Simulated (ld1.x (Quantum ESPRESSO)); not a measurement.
# An RRKJ potential for Cu, from input to tests

Aim: build the potential from the settings below, then test how well it stands in for the atom: other configurations, scattering, ghost states and the plane-wave cutoff that it needs.

Method: ld1.x (Quantum ESPRESSO) 7.5, PBE, scalar-relativistic.

## (1) Settings

Typed settings, in words:

| Property | Result |
| --- | --- |
| element | copper (Cu, Z = 29) |
| type | norm-conserving RRKJ (Kleinman–Bylander form) |
| frozen core | [Ar] |
| valence charge | 11 |
| reference configuration | 3d10 4s0.75 4p0.25 |
| partial waves | 4s (bound): rc 1.90 bohr; 3d (bound): rc 1.05 bohr; 4p (bound): rc 2.65 bohr |
| local potential | the p channel |
| core correction | a·sin(br)/r model core inside 0.70 bohr |

The nodes and maxima of the atom's own shells, from an earlier all-electron run, set the scale for the radii.

All-electron outer shells of the reference configuration (PBE, scalar-relativistic, ld1.x):

| shell | level (eV) | outermost node (bohr) | outermost maximum (bohr) |
| --- | --- | --- | --- |
| 3s | -115.30 | 0.29 | 0.61 |
| 3p | -72.75 | 0.26 | 0.62 |
| 3d | -5.64 | – | 0.60 |
| 4s | -5.04 | 0.89 | 2.24 |
| 4p | -1.02 | 0.97 | 3.56 |

## (2) Generating the potential

File Cu.in:

```
 &input
   title='Cu', zed=29., rel=1, dft='PBE', iswitch=3,
   config='[Ar] 3d10 4s0.75 4p0.25',
   nld=3, rlderiv=2.90, eminld=-2.0, emaxld=5.0, deld=0.02
 /
 &inputp
   pseudotype=2, tm=.false., rho0=0.001, lloc=1,
   nlcc=.true., rcore=0.70,
   file_pseudopw='Cu.UPF', file_wfcaegen='ae.wfc', file_wfcncgen='nc.wfc', file_beta='beta', file_chi='chi'
 /
3
4S  1  0   0.75   0.00  1.90  1.90  0.0
3D  3  2  10.00   0.00  1.05  1.05  0.0
4P  2  1   0.25   0.00  2.65  2.65  0.0
 &test
   configts(1)='3d10 4s0.75 4p0.25'
 /
```

Command:

```sh
$ ld1.x < Cu.in > Cu.out
```

Output in Cu.out (without the banner and most projector matrices):

```text
     Program LD1 v.7.5
     --------------------------- All-electron run ----------------------------

     Cu
     scalar relativistic calculation

     atomic number is 29.00
     dft =PBE   lsd =0 sic =0 latt =0  beta=0.20 tr2=1.0E-14
     Exchange-correlation= PBE
                           (   1   4   3   4   0   0   0)
     mesh =1199 r(mesh) = 100.25372 a.u. xmin = -7.00 dx = 0.01250
     1 Ry =  13.60569312 eV, c = 137.03599908

     n l     nl                  e(Ry)          e(Ha)          e(eV)
     1 0     1S 1( 2.00)      -650.5930      -325.2965     -8851.7693
     2 0     2S 1( 2.00)       -78.1316       -39.0658     -1063.0344
     2 1     2P 1( 6.00)       -67.4379       -33.7190      -917.5399
     3 0     3S 1( 2.00)        -8.4746        -4.2373      -115.3033
     3 1     3P 1( 6.00)        -5.3469        -2.6734       -72.7481
     3 2     3D 1(10.00)        -0.4144        -0.2072        -5.6376
     4 0     4S 1( 0.75)        -0.3704        -0.1852        -5.0395
     4 1     4P 1( 0.25)        -0.0751        -0.0376        -1.0220

     final scf error:  3.6E-15 reached in  33 iterations

     Etot =   -3309.628883 Ry,   -1654.814441 Ha,  -45029.794933 eV

     Ekin =    3358.860207 Ry,    1679.430103 Ha,   45699.621218 eV
     Encl =   -7967.945356 Ry,   -3983.972678 Ha, -108409.419333 eV
     Eh   =    1434.495687 Ry,     717.247844 Ha,   19517.308108 eV
     Exc  =    -135.039421 Ry,     -67.519711 Ha,   -1837.304925 eV

     normalization and overlap integrals

     s(1S/1S) =  1.000000  <r> =   0.0521  <r2> =    0.0037  r(max) =   0.0341
     s(2S/2S) =  1.000000  <r> =   0.2352  <r2> =    0.0653  r(max) =   0.1960
     s(2P/2P) =  1.000000  <r> =   0.2064  <r2> =    0.0523  r(max) =   0.1585
     s(3S/3S) =  1.000000  <r> =   0.7120  <r2> =    0.5865  r(max) =   0.6112
     s(3P/3P) =  1.000000  <r> =   0.7496  <r2> =    0.6653  r(max) =   0.6189
     s(3D/3D) =  1.000000  <r> =   1.0423  <r2> =    1.5515  r(max) =   0.6036
     s(4S/4S) =  1.000000  <r> =   2.8995  <r2> =    9.9486  r(max) =   2.2428
     s(4P/4P) =  1.000000  <r> =   5.1346  <r2> =   32.9081  r(max) =   3.5616

     ------------------------ End of All-electron run ------------------------

     --------------------- Generating NC pseudopotential ---------------------

      Generating local pot.: lloc=1, matching radius rcloc =   2.6500

      Computing core charge for nlcc:

       r > 0.70 : true rho core
       r < 0.70 : rho core = a sin(br)/r    a=  22.91  b=   3.26

      Integrated core pseudo-charge :   8.87

      Wfc   4S  rcut= 1.883  Estimated cut-off energy=       11.90 Ry
      Using 4 Bessel functions for this wfc, rho(0) = 0.001
      This function has    0 nodes for 0 < r <    1.883

      Wfc   3D  rcut= 1.059  Estimated cut-off energy=      207.60 Ry
      This function has    0 nodes for 0 < r <    1.059

     ------------------- End of pseudopotential generation -------------------

     [... the all-electron block is printed once more ...]


     Computing logarithmic derivative in   2.89786
     Computing logarithmic derivative in   2.89786
     Computing the partial wave expansion
     R is outside the sphere for l=    0 j= 0.00
       no projector for channel:   1
     R is outside the sphere for l=    2 j= 0.00

     ---------------------- Testing the pseudopotential ----------------------

     Cu
     scalar relativistic calculation

     atomic number is 29.00   valence charge is 11.00
     dft =PBE   lsd =0 sic =0 latt =0  beta=0.20 tr2=1.0E-14
     mesh =1199 r(mesh) = 100.25372 xmin = -7.00 dx = 0.01250

     n l     nl             e AE (Ry)        e PS (Ry)    De AE-PS (Ry)
     3 2     3D   1(10.00)       -0.41436       -0.41436        0.00000
     1 0     4S   1( 0.75)       -0.37040       -0.37040        0.00000
     2 1     4P   1( 0.25)       -0.07512       -0.07512        0.00000

     eps = 3.4E-15  iter = 12

     Etot =   -3309.628883 Ry,   -1654.814441 Ha,  -45029.794933 eV
     Etotps =  -117.691463 Ry,     -58.845732 Ha,   -1601.273935 eV

     Ekin =     151.789575 Ry,      75.894787 Ha,    2065.202373 eV
     Encl =    -175.860827 Ry,     -87.930413 Ha,   -2392.708441 eV
     Ehrt =      97.768564 Ry,      48.884282 Ha,    1330.209083 eV
     Ecxc =     -40.618718 Ry,     -20.309359 Ha,    -552.645810 eV
     (Ecc =     -17.849460 Ry,      -8.924730 Ha,    -242.854281 eV)
     Epseu=    -150.770058 Ry,     -75.385029 Ha,   -2051.331139 eV

     ---------------------- End of pseudopotential test ----------------------
```

It took 1.8 s on 1 thread of Neoverse-V2, shared host. (Generation and the later configuration tests together.)

All-electron and pseudo partial waves u(r) = r·R(r), from the program's wave files:

```
r (bohr)   3d AE   3d PS    4s AE   4s PS
   0.132  0.1839  0.0492   0.1419  0.0169
   0.265  0.5725  0.3161   0.0287  0.0332
   0.398  0.8454  0.7305  -0.1841  0.0496
   0.530  0.9598  1.0259  -0.2566  0.0695
   0.663  0.9659  1.0705  -0.2059  0.0978
   0.795  0.9157  0.9625  -0.0927  0.1383
   0.928  0.8420  0.8476   0.0409  0.1931
   1.060  0.7632  0.7632   0.1693  0.2589
   1.193  0.6864  0.6864   0.2837  0.3311
   1.325  0.6161  0.6161   0.3790  0.4018
   1.458  0.5521  0.5521   0.4562  0.4658
   1.590  0.4954  0.4954   0.5157  0.5190
   1.723  0.4447  0.4447   0.5604  0.5610
   1.855  0.4001  0.4001   0.5917  0.5917
   1.988  0.3602  0.3602   0.6121  0.6121
   2.120  0.3250  0.3250   0.6230  0.6230
   2.252  0.2937  0.2937   0.6263  0.6263
   2.385  0.2655  0.2655   0.6234  0.6234
   2.518  0.2404  0.2404   0.6153  0.6153
   2.650  0.2180  0.2180   0.6032  0.6032
   2.782  0.1979  0.1979   0.5880  0.5880
   2.915  0.1796  0.1796   0.5702  0.5702
   3.048  0.1632  0.1632   0.5506  0.5506
   3.180  0.1485  0.1485   0.5298  0.5298
   3.312  0.1352  0.1352   0.5082  0.5082
   3.445  0.1231  0.1231   0.4859  0.4859
```

(Continued in part 2 of 2.)
